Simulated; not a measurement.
# Ba2Pb: the cost of one run

Computed with an electronic-structure code (DFT PBE, scalar-relativistic, plane waves, PAW, unless a step's input says otherwise).

1 further run of the same task is left out (it didn't finish).

## Step 1: The system as given

The structure is trigonal, space group R-3m (No. 166). The conventional cell has a = 4.749 Å, b = 4.749 Å, c = 21.515 Å, α = 90.00°, β = 90.00°, γ = 120.00°. Ba (site symmetry 3m) has 3 Pb at 3.28 Å as nearest neighbours. Pb (site symmetry -3m) is surrounded by 6 Ba at 3.28 Å.

Structure file:

```xyz
3
Lattice="2.3745 1.3709 7.1716 -2.3745 1.3709 7.1716 0.0000 -2.7418 7.1716" Properties=species:S:1:pos:R:3 pbc="T T T"
Ba    0.0000    0.0000   16.1362
Ba    0.0000    0.0000    5.3787
Pb    0.0000    0.0000    0.0000
```

This is candidate A: anti-cadmium chloride type (R-3m, No. 166).

(A quick probe on a coarse mesh, which set the mesh and smearing, is not shown.)

## Step 3: A loose first relaxation (candidate A)

Contents of input.yaml:

```yaml
crystal:
  lattice:
    - [2.3745093266, 1.3709235989, 7.1716255964]
    - [-2.3745093266, 1.3709235989, 7.1716255964]
    - [0.0, -2.7418471978, 7.1716255964]
  atoms:
    - { symbol: Ba, position: [0.75, 0.75, 0.75] }
    - { symbol: Ba, position: [0.25, 0.25, 0.25] }
    - { symbol: Pb, position: [0.0, 0.0, 0.0] }
basis:
  ecutwfc: 420
kpoints:
  mp_grid: { grid: [6, 6, 6] }
hamiltonian:
  xc: pbe
scf:
  occupations: { method: gaussian, width: 0.1 }
  lower_state_search: "off"
output:
  forces: true
  stress: true
  eigenvalues: true
relax:
  adjacent_minimum: "off"
  f_tol: 0.04
  max_steps: 70
  cell: { stress_tol: 0.4 }
```

The run is started by

```console
$ dft run input.yaml --threads 1 --pin off --max-ram 2560MiB --backend cpu --events-out ev --progress --plain --runs-dir out
```

What time and memory should one allow on 1 thread of Arm Neoverse V2, shared host?

About 1.9 min, with a peak of 0.46 GiB.
